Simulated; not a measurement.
# Sc2Si2Se: a trial structure relaxed, part 3 of 3

Aim: relax a trial structure of Sc2Si2Se and see where it ends.

DFT PBE, scalar-relativistic, plane waves, PAW.

**4. Spin check on a coarse mesh**

The input, input.yaml:

```yaml
crystal:
  lattice:
    - [1.9631234922, 1.1334098767, 7.0184995911]
    - [-1.9631234922, 1.1334098767, 7.0184995911]
    - [0.0, -2.2668197533, 7.0184995911]
  atoms:
    - { symbol: Sc, position: [0.4158772659, 0.4158772659, 0.4158772659], spin: 1.0 }
    - { symbol: Sc, position: [0.5841227341, 0.5841227341, 0.5841227341], spin: 1.0 }
    - { symbol: Si, position: [0.173477947, 0.173477947, 0.173477947] }
    - { symbol: Si, position: [0.826522053, 0.826522053, 0.826522053] }
    - { symbol: Se, position: [0.0, 0.0, 0.0] }
basis:
  ecutwfc: 420
kpoints:
  mp_grid: { grid: [6, 6, 6] }
hamiltonian:
  xc: pbe
scf:
  occupations: { method: gaussian, width: 0.1 }
  lower_state_search: "off"
output:
  forces: true
  stress: true
  eigenvalues: true
  populations: true
magnetization:
  spin_polarized: true
```

Started as:

```console
$ dft run input.yaml --threads 1 --pin off --max-ram 2560MiB --backend cpu --events-out ev --progress --plain --runs-dir out
```

Standard output (excerpt; [...] marks lines left out):

```text
[...]
SCF converged after 16 iterations
Magnetization: 0.0000 μB (23.0000 up, 23.0000 down)
Absolute magnetization: 0.0000 μB (∫|ρ↑−ρ↓|, with the PAW one-centre terms)
Spin contamination: 0.0000 ħ² per cell (⟨S²⟩ above its minimum at these occupations)
[...]
        0.000000       0.099833       0.000000
       -0.000000       0.000000       0.225990
  P = ⅓ Tr σ = 0.1419 GPa (1.419 kbar)
--- Band table (eV; the first three rows and the last of 64) ---
[...]
--- Löwdin populations: 5 sites ---
  site symbol       q [e]    m [muB]
     0     Sc     10.3695     0.0000
     1     Sc     10.3695     0.0000
     2     Si      4.2311     0.0000
     3     Si      4.2311     0.0000
     4     Se     16.5023    -0.0000
  spilling = 0.006448 (of n_electrons = 46.000000)
```

It took 23 s on 1 thread of Arm Neoverse V1, shared host; peak memory 0.44 GiB.

Per atom:

```tsv
atom	Löwdin electrons
Sc1	10.37
Sc2	10.37
Si3	4.23
Si4	4.23
Se5	16.50
```

The Löwdin counts miss 0.30 of the 46 electrons, which the atomic orbitals do not span, so they are no charges.

The same cell is solved with trial moments on Sc. The largest site moment that stays is 0.00 μB and the cell's total 0.00 μB. The workflow keeps spin only above 0.25 μB on a site, so the next run goes without spin.

**5. Full relaxation**

The end of the coarse run is made exact in the group found at a tolerance of 0.06 Å and reduced to its primitive cell.

The input, input.yaml:

```yaml
crystal:
  lattice:
    - [1.9631234922, 1.1334098767, 7.0184995911]
    - [-1.9631234922, 1.1334098767, 7.0184995911]
    - [0.0, -2.2668197533, 7.0184995911]
  atoms:
    - { symbol: Sc, position: [0.4158772659, 0.4158772659, 0.4158772659] }
    - { symbol: Sc, position: [0.5841227341, 0.5841227341, 0.5841227341] }
    - { symbol: Si, position: [0.173477947, 0.173477947, 0.173477947] }
    - { symbol: Si, position: [0.826522053, 0.826522053, 0.826522053] }
    - { symbol: Se, position: [0.0, 0.0, 0.0] }
basis:
  ecutwfc: 420
kpoints:
  mp_grid: { grid: [12, 12, 12] }
hamiltonian:
  xc: pbe
scf:
  occupations: { method: gaussian, width: 0.1 }
output:
  forces: true
  stress: true
  eigenvalues: true
relax:
  adjacent_minimum: "off"
  f_tol: 0.01
  max_steps: 80
  cell: { stress_tol: 0.05 }
```

Started as:

```console
$ dft run input.yaml --threads 1 --pin off --max-ram 2560MiB --backend cpu --events-out ev --progress --plain --runs-dir out
```

Standard output:

```text
Warning: RAYON_NUM_THREADS=1 ignored (pool sized by the plan → 1); use --threads N
basis.fft_grid_basis auto: the FFT boxes are laid along the combinations [[1, 0, -1], [0, 1, -1], [0, 0, 1]] of the cell's own vectors, 3.926, 3.926 and 7.375 Å long. The dense box has 27×27×50 points. Along the cell's own vectors, as sized, it would have 50×50×50, 3.43 times as many. Of the 12 symmetry operations that the crystal satisfies within crystal.symmetry.tolerance (time reversal apart; of a slab, those that keep its plane) the dense box along the cell's own vectors carries 12, and the one as laid loses 8 of those. basis.fft_grid_basis: typed keeps the cell's own vectors: state it where this run's energies or levels are differenced outside the engine with another run's, or held beside a run that keeps those vectors.
[... 10 set-up lines as earlier in the session ...]
Crystal: 5 atoms, lattice volume = 93.698 Å³
Basis set: ecut = 420 eV, 1835 PW (Γ), FFT grids on a1−a3, a2−a3, a3, exchange–correlation on 54×54×100 points (8 copies of the dense FFT grid, shifted against one another)
Bands: 28, of which v1, the nominal top of the filled ones, is band 23 counted from 1 (22 counted from 0)
[... 1 set-up line as earlier in the session ...]
Space group: R-3m (ITA 166), of the structure as read, at distance tolerance 4.5e-5 Å
k-points: 189 of 1728
[... 10 set-up lines as earlier in the session ...]
SCF iter   1: F=—  HF=-11016.947801 eV  |F-HF|=—  |Δ(HF+E_count)|=         —  Δρ=2.89e-3  dr2=7.50e-3  ethr=1.77e-3  ⟨swp⟩=5.1  Hψ=22638  notcnv=0
preconditioner: auto → Kerker (q_TF=auto, 2.423 Å⁻¹)  [metal: Δε(μ)=0.009 eV  Ē_g=6.793 eV  σ=0.100 eV  W_gap=0.05  n_scr=28 (ndim 8)  ℏωp=17.2 eV  f_vac=0.000  D(μ)=1.74/eV (n_scr^D=4)]
SCF iter   2: F=—  HF=-11016.946589 eV  |F-HF|=—  |Δ(HF+E_count)|=   1.21e-3  Δρ=1.66e-3  dr2=2.48e-3  ethr=1.63e-5  ⟨swp⟩=1.8  Hψ=7023  notcnv=0
SCF iter   3: F=—  HF=-11016.946279 eV  |F-HF|=—  |Δ(HF+E_count)|=   3.10e-4  Δρ=3.40e-4  dr2=1.52e-4  ethr=5.40e-6  ⟨swp⟩=2.4  Hψ=8030  notcnv=0
SCF iter   4: F=—  HF=-11016.946219 eV  |F-HF|=—  |Δ(HF+E_count)|=   5.94e-5  Δρ=1.35e-4  dr2=2.08e-5  ethr=3.30e-7  ⟨swp⟩=2.0  Hψ=9171  notcnv=0
SCF iter   5: F=—  HF=-11016.946247 eV  |F-HF|=—  |Δ(HF+E_count)|=   2.80e-5  Δρ=6.35e-5  dr2=3.88e-6  ethr=4.52e-8  ⟨swp⟩=2.0  Hψ=9168  notcnv=0
SCF iter   6: F=—  HF=-11016.946248 eV  |F-HF|=—  |Δ(HF+E_count)|=   6.25e-7  Δρ=1.81e-5  dr2=3.92e-7  ethr=8.44e-9  ⟨swp⟩=2.9  Hψ=9144  notcnv=0
SCF iter   7: F=-11016.946248 eV  HF=-11016.946248 eV  |F-HF|=1.17e-8  |Δ(HF+E_count)|=   2.67e-8  Δρ=5.10e-6  dr2=3.70e-8  ethr=2.17e-10  ⟨swp⟩=7.1  Hψ=23768  notcnv=0
SCF 1 converged in 7 iterations: F = -11016.946248 eV  dr2 = 3.70e-8
relax step   1: F+E_penalty+E_count = -11016.94624802 eV  Δ(F+E_penalty+E_count) = +0.000e0 eV  max|allowed force component| = 2.657e-2 eV/Å  Δτ_max = 0.0000 Å  P = +0.219 GPa  Ω = 93.698 Å³  (7 SCF iters, dr2 threshold 1.00e-7 eV, accepted)
Crystal: 5 atoms, lattice volume = 94.027 Å³
Basis set: ecut = 420 eV, 1841 PW (Γ), FFT grids on a1−a3, a2−a3, a3, exchange–correlation on 54×54×100 points (8 copies of the dense FFT grid, shifted against one another)
[... 2 set-up lines as earlier in the session ...]
iter 1 solved again at ethr=1.02e-6 eV; its pass at ethr=3.10e-3 eV (dr2=4.68e-4 eV) is discarded
SCF iter   1: F=—  HF=-11016.946342 eV  |F-HF|=—  |Δ(HF+E_count)|=         —  Δρ=4.93e-4  dr2=4.62e-4  ethr=1.02e-6  ⟨swp⟩=2.0  Hψ=28081  notcnv=0
preconditioner: auto → Kerker (q_TF=auto, 2.422 Å⁻¹)  [metal: Δε(μ)=0.012 eV  Ē_g=6.788 eV  σ=0.100 eV  W_gap=0.07  n_scr=28 (ndim 8)  ℏωp=17.1 eV  f_vac=0.000  D(μ)=1.76/eV (n_scr^D=4)]
SCF iter   2: F=—  HF=-11016.946265 eV  |F-HF|=—  |Δ(HF+E_count)|=   7.71e-5  Δρ=2.62e-4  dr2=1.13e-4  ethr=1.00e-6  ⟨swp⟩=2.0  Hψ=5876  notcnv=0
SCF iter   3: F=—  HF=-11016.946279 eV  |F-HF|=—  |Δ(HF+E_count)|=   1.40e-5  Δρ=8.02e-5  dr2=1.44e-5  ethr=2.46e-7  ⟨swp⟩=2.4  Hψ=7373  notcnv=0
SCF iter   4: F=—  HF=-11016.946277 eV  |F-HF|=—  |Δ(HF+E_count)|=   2.43e-6  Δρ=2.25e-5  dr2=1.36e-6  ethr=3.12e-8  ⟨swp⟩=2.5  Hψ=8992  notcnv=0
SCF iter   5: F=—  HF=-11016.946277 eV  |F-HF|=—  |Δ(HF+E_count)|=   2.30e-7  Δρ=1.03e-5  dr2=2.01e-7  ethr=2.95e-9  ⟨swp⟩=2.0  Hψ=9273  notcnv=0
SCF iter   6: F=-11016.946277 eV  HF=-11016.946277 eV  |F-HF|=2.07e-8  |Δ(HF+E_count)|=   4.35e-8  Δρ=3.85e-6  dr2=3.31e-8  ethr=3.58e-10  ⟨swp⟩=4.6  Hψ=20840  notcnv=0
SCF 2 converged in 6 iterations: F = -11016.946277 eV  dr2 = 3.31e-8
relax step   2: F+E_penalty+E_count = -11016.94627666 eV  Δ(F+E_penalty+E_count) = -2.864e-5 eV  max|allowed force component| = 4.453e-2 eV/Å  Δτ_max = 0.0080 Å  P = -0.011 GPa  Ω = 94.027 Å³  energy of the carried Pulay correction = -5.142e-5 eV  (6 SCF iters, dr2 threshold 1.65e-7 eV, accepted)
Crystal: 5 atoms, lattice volume = 93.965 Å³
iter 1 solved again at ethr=4.60e-7 eV; its pass at ethr=3.10e-3 eV (dr2=2.12e-4 eV) is discarded
SCF iter   1: F=—  HF=-11016.946509 eV  |F-HF|=—  |Δ(HF+E_count)|=         —  Δρ=2.70e-4  dr2=2.13e-4  ethr=4.60e-7  ⟨swp⟩=2.1  Hψ=24537  notcnv=0
preconditioner: auto → Kerker (q_TF=auto, 2.422 Å⁻¹)  [metal: Δε(μ)=0.006 eV  Ē_g=6.785 eV  σ=0.100 eV  W_gap=0.03  n_scr=28 (ndim 8)  ℏωp=17.1 eV  f_vac=0.000  D(μ)=1.77/eV (n_scr^D=4)]
SCF iter   2: F=—  HF=-11016.946483 eV  |F-HF|=—  |Δ(HF+E_count)|=   2.58e-5  Δρ=1.50e-4  dr2=7.28e-5  ethr=4.60e-7  ⟨swp⟩=1.9  Hψ=5623  notcnv=0
SCF iter   3: F=—  HF=-11016.946502 eV  |F-HF|=—  |Δ(HF+E_count)|=   1.84e-5  Δρ=4.15e-5  dr2=1.04e-5  ethr=1.58e-7  ⟨swp⟩=2.0  Hψ=5960  notcnv=0
SCF iter   4: F=—  HF=-11016.946499 eV  |F-HF|=—  |Δ(HF+E_count)|=   2.03e-6  Δρ=1.83e-5  dr2=8.99e-7  ethr=2.27e-8  ⟨swp⟩=2.0  Hψ=6301  notcnv=0
SCF iter   5: F=-11016.946499 eV  HF=-11016.946499 eV  |F-HF|=9.38e-8  |Δ(HF+E_count)|=   1.58e-7  Δρ=6.37e-6  dr2=1.19e-7  ethr=2.69e-10  ⟨swp⟩=3.1  Hψ=21915  notcnv=0
SCF 3 converged in 5 iterations: F = -11016.946499 eV  dr2 = 1.19e-7
relax step   3: F+E_penalty+E_count = -11016.94649922 eV  Δ(F+E_penalty+E_count) = -2.226e-4 eV  max|allowed force component| = 3.591e-3 eV/Å  Δτ_max = 0.0046 Å  P = -0.006 GPa  Ω = 93.965 Å³  energy of the carried Pulay correction = -4.177e-5 eV  (5 SCF iters, dr2 threshold 1.24e-7 eV, accepted)
Initial wavefunctions: pseudopotential atomic-orbital guess (no wavefunctions were taken with the density)
iter 1 solved again at ethr=9.72e-8 eV; its pass at ethr=3.10e-3 eV (dr2=4.47e-5 eV) is discarded
SCF iter   1: F=—  HF=-11016.946433 eV  |F-HF|=—  |Δ(HF+E_count)|=         —  Δρ=1.07e-4  dr2=3.26e-7  ethr=9.72e-8  ⟨swp⟩=3.4  Hψ=35884  notcnv=0
preconditioner: auto → Kerker (q_TF=auto, 2.422 Å⁻¹)  [metal: Δε(μ)=0.007 eV  Ē_g=6.787 eV  σ=0.100 eV  W_gap=0.04  n_scr=28 (ndim 8)  ℏωp=17.1 eV  f_vac=0.000  D(μ)=1.77/eV (n_scr^D=4)]
SCF iter   2: F=—  HF=-11016.946521 eV  |F-HF|=—  |Δ(HF+E_count)|=   8.87e-5  Δρ=5.44e-5  dr2=1.28e-7  ethr=7.08e-10  ⟨swp⟩=2.0  Hψ=9030  notcnv=0
SCF iter   3: F=—  HF=-11016.946541 eV  |F-HF|=—  |Δ(HF+E_count)|=   1.93e-5  Δρ=4.03e-6  dr2=2.79e-8  ethr=2.79e-10  ⟨swp⟩=2.3  Hψ=7324  notcnv=0
SCF iter   4: F=—  HF=-11016.946541 eV  |F-HF|=—  |Δ(HF+E_count)|=   9.11e-9  Δρ=3.21e-6  dr2=1.23e-8  ethr=6.07e-11  ⟨swp⟩=2.0  Hψ=8775  notcnv=0
SCF iter   5: F=—  HF=-11016.946541 eV  |F-HF|=—  |Δ(HF+E_count)|=   5.04e-8  Δρ=3.99e-7  dr2=4.09e-10  ethr=2.67e-11  ⟨swp⟩=2.0  Hψ=6920  notcnv=0
SCF iter   6: F=-11016.946541 eV  HF=-11016.946541 eV  |F-HF|=3.64e-12  |Δ(HF+E_count)|=  1.80e-10  Δρ=1.26e-7  dr2=1.64e-11  ethr=1.00e-12  ⟨swp⟩=3.1  Hψ=21427  notcnv=0
SCF 4 converged in 6 iterations: F = -11016.946541 eV  dr2 = 1.64e-11
relax step   4: F+E_penalty+E_count = -11016.94654070 eV  Δ(F+E_penalty+E_count) = -4.147e-5 eV  max|allowed force component| = 3.619e-3 eV/Å  Δτ_max = 0.0000 Å  P = -0.006 GPa  Ω = 93.965 Å³  stress off target by 7.62e-3 GPa  SCF on the basis re-selected at this cell (its energy is not comparable with the rows above)  (6 SCF iters)
basis re-selected at this cell: Δ(F+E_penalty+E_count) = -4.147e-5 eV, ΔP = +0.000 GPa vs the last step (what re-selecting the basis moved, of the pressure what is left beyond the Pulay correction that the steps carried, after the strain that the cell walked since its last selection, with what the two solves' SCF thresholds leave and, on support functions, any second-order correction that the steps lacked; it is no measure of the basis error at this ecutwfc). This SCF's stress stands 7.62e-3 GPa from its target on what of the cell is left free (relax.cell.stress_tol is 5.00e-2 GPa) and its largest allowed force component is 3.62e-3 eV/Å (relax.f_tol is 1.00e-2 eV/Å): within both
SCF converged after 6 iterations
Free energy (F): -11016.946541 eV
Harris-Foulkes:  -11016.946541 eV  (|F-HF|=3.64e-12)
Internal energy: -11016.937704 eV  (E = F + TS)
E sigma→0 (E₀):  -11016.942122 eV
Entropy (-TS):   -0.008837 eV (-1.767 meV/atom)
Fermi energy:    11.040264 eV
--- Per-component energies (eV) ---
  E_band       = -627.434958
  E_kinetic    = 730.019418
  E_local      = -4355.524557  (includes V_loc(G=0)·N_el)
  E_nonlocal   = -379.579455
  E_hartree    = 1926.319269
  E_xc         = -428.430517
  E_vxc        = -457.038919  (∫ρ·V_xc dr)
  E_paw        = -4847.790326  (= ΣΔE_a)
  E_vpaw       = -17.949356  (= ΣTr[D̂ρ^β])
  E_aug_tail   = -0.000546  (compensation charges beyond the density's cutoff)
  E_ewald      = -3661.950990
  E_smearing   = -0.008837  (= −TS)
  E_closure    = 0.000000  (closes the sum)
  Σ components = -11016.946541   (vs F -11016.946541, Δ=0.00e0)
--- Forces (eV/Å), atoms counted from 1 ---
  atom   1  Sc     0.00000000    -0.00000000    -0.00021558
  atom   2  Sc     0.00000000     0.00000000     0.00021558
  atom   3  Si     0.00000000    -0.00000000    -0.00361856
  atom   4  Si     0.00000000     0.00000000     0.00361856
  atom   5  Se     0.00000000     0.00000000     0.00000000
  max |Σ_I F_I| component: 1.85e-17 eV/Å
--- Stress (GPa, compression-positive) ---
       -0.005463       0.000000       0.000000
        0.000000      -0.005463      -0.000000
        0.000000      -0.000000      -0.007622
  P = ⅓ Tr σ = -0.0062 GPa (-0.062 kbar)
--- Band table (eV; the first three rows and the last of 189) ---
  k-point 0: bands = ["-39.0352", "-39.0299", "-37.1461", "-37.1461", "-37.1429", "-37.1347", "-37.1347", "-17.7409", "-17.6550", "-17.6550", "-17.6548", "-17.6497", "-17.6497", "-3.0073", "-1.0266", "4.5738", "7.9020", "7.9020", "8.2561", "8.2561", "9.0065", "10.1762", "10.4046", "10.4046", "11.3333", "12.1808", "12.1808", "12.3421"]
  k-point 1: bands = ["-39.0350", "-39.0297", "-37.1461", "-37.1461", "-37.1429", "-37.1347", "-37.1347", "-17.7394", "-17.6594", "-17.6558", "-17.6553", "-17.6525", "-17.6507", "-2.9671", "-0.9642", "4.6673", "7.2560", "7.7212", "8.0258", "8.2859", "9.0193", "10.0633", "10.5483", "10.5550", "11.7615", "11.8809", "11.9547", "12.5455"]
  k-point 2: bands = ["-39.0342", "-39.0292", "-37.1461", "-37.1460", "-37.1428", "-37.1347", "-37.1346", "-17.7352", "-17.6713", "-17.6631", "-17.6581", "-17.6536", "-17.6533", "-2.8566", "-0.7741", "4.9399", "6.1029", "7.3893", "7.4704", "8.2425", "8.7998", "9.9305", "10.7233", "10.9046", "11.3150", "11.8545", "12.6744", "12.7495"]
  k-point 188: bands = ["-39.0340", "-39.0312", "-37.1461", "-37.1461", "-37.1429", "-37.1347", "-37.1347", "-17.7170", "-17.6791", "-17.6562", "-17.6562", "-17.6486", "-17.6486", "-2.9156", "-1.2413", "6.0093", "6.4790", "7.5907", "7.5907", "8.9088", "8.9088", "10.0881", "10.0881", "11.0945", "11.3128", "11.3128", "11.4269", "12.4359"]
--- Relaxed structure (3 steps of the walk, 3 accepted, 1 SCFs on fresh bases) ---
  F+E_penalty+E_count = -11016.94654070 eV   max|allowed force component| = 3.619e-3 eV/Å   (the final SCF, on the basis selected at the relaxed cell)
  cell:  # Å, volume = 93.9654 Å³
    - [1.9651589476315994, 1.1345850474321852, 7.02395551756711]
    - [-1.9651589476315994, 1.1345850474321852, 7.02395551756711]
    - [-6.817948571950215e-34, -2.2691700948143327, 7.023955517575193]
  atoms:
    - { symbol: Sc, position: [0.4160412572963405, 0.4160412572963405, 0.4160412572963404] }
    - { symbol: Sc, position: [0.5839587427036598, 0.5839587427036598, 0.5839587427036597] }
    - { symbol: Si, position: [0.17339162754463602, 0.17339162754463602, 0.173391627544636] }
    - { symbol: Si, position: [0.8266083724553643, 0.8266083724553643, 0.8266083724553641] }
    - { symbol: Se, position: [4.943288671438926e-20, 4.943288671438917e-20, 4.9432886715897294e-20] }
```

Run time: 2.2 min. Hardware: 1 thread of Arm Neoverse V1, shared host; peak memory 0.66 GiB.

The steps of the relaxation:

| step | E - E(step 1) (eV/cell) | largest force component (eV/Å) | pressure (GPa) | volume (Å³) |
| --- | --- | --- | --- | --- |
| 1 | 0.0000 | 0.0266 | 0.22 | 93.70 |
| 2 | 0.0000 | 0.0445 | -0.01 | 94.03 |
| 3 | -0.0003 | 0.0036 | -0.01 | 93.97 |
| 4 | -0.0003 | 0.0036 | -0.01 | 93.97 |

Step 1 is the start. Step 4 repeats the geometry before it on a plane-wave basis chosen anew for that cell, so its energy need not be comparable with the rows above.

Lengths and angles in the start's conventional setting:

|  | before | after | change |
| --- | --- | --- | --- |
| a (Å) | 3.926 | 3.930 | +0.1 % |
| b (Å) | 3.926 | 3.930 | +0.1 % |
| c (Å) | 21.055 | 21.072 | +0.1 % |
| volume (Å³/atom) | 18.74 | 18.79 | +0.3 % |
| shortest distance (Å) | 2.285 | 2.287 | +0.1 % |
| space group (0.01 Å) | R-3m | R-3m | same |

Forces and stress were held to the start's 12 operations: a distortion of lower symmetry was not tested.

**6. What came out**

This closing draws on all 3 parts. Changes of volume or cell count from the first structure of part 1.

| quantity | value |
| --- | --- |
| symmetry at the end (tolerance 0.05 Å) | space group R-3m (No. 166) |
| conventional cell | a = 3.930 Å, b = 3.930 Å, c = 21.072 Å, α = 90.00°, β = 90.00°, γ = 120.00° |
| volume | 18.79 Å³/atom |
| energy over the elements | -0.92 eV/atom |
| gap on the mesh | none (metal) |

In words: The space group R-3m (No. 166) is kept, and the volume per atom shrinks by 17.6 % from the first guess. It lies below the elements, which doesn't yet make it stable: competing phases were not computed in this session. No finished test with a distortion of lower symmetry is shown, so the end may be a saddle point. Other magnetic orders were not searched.
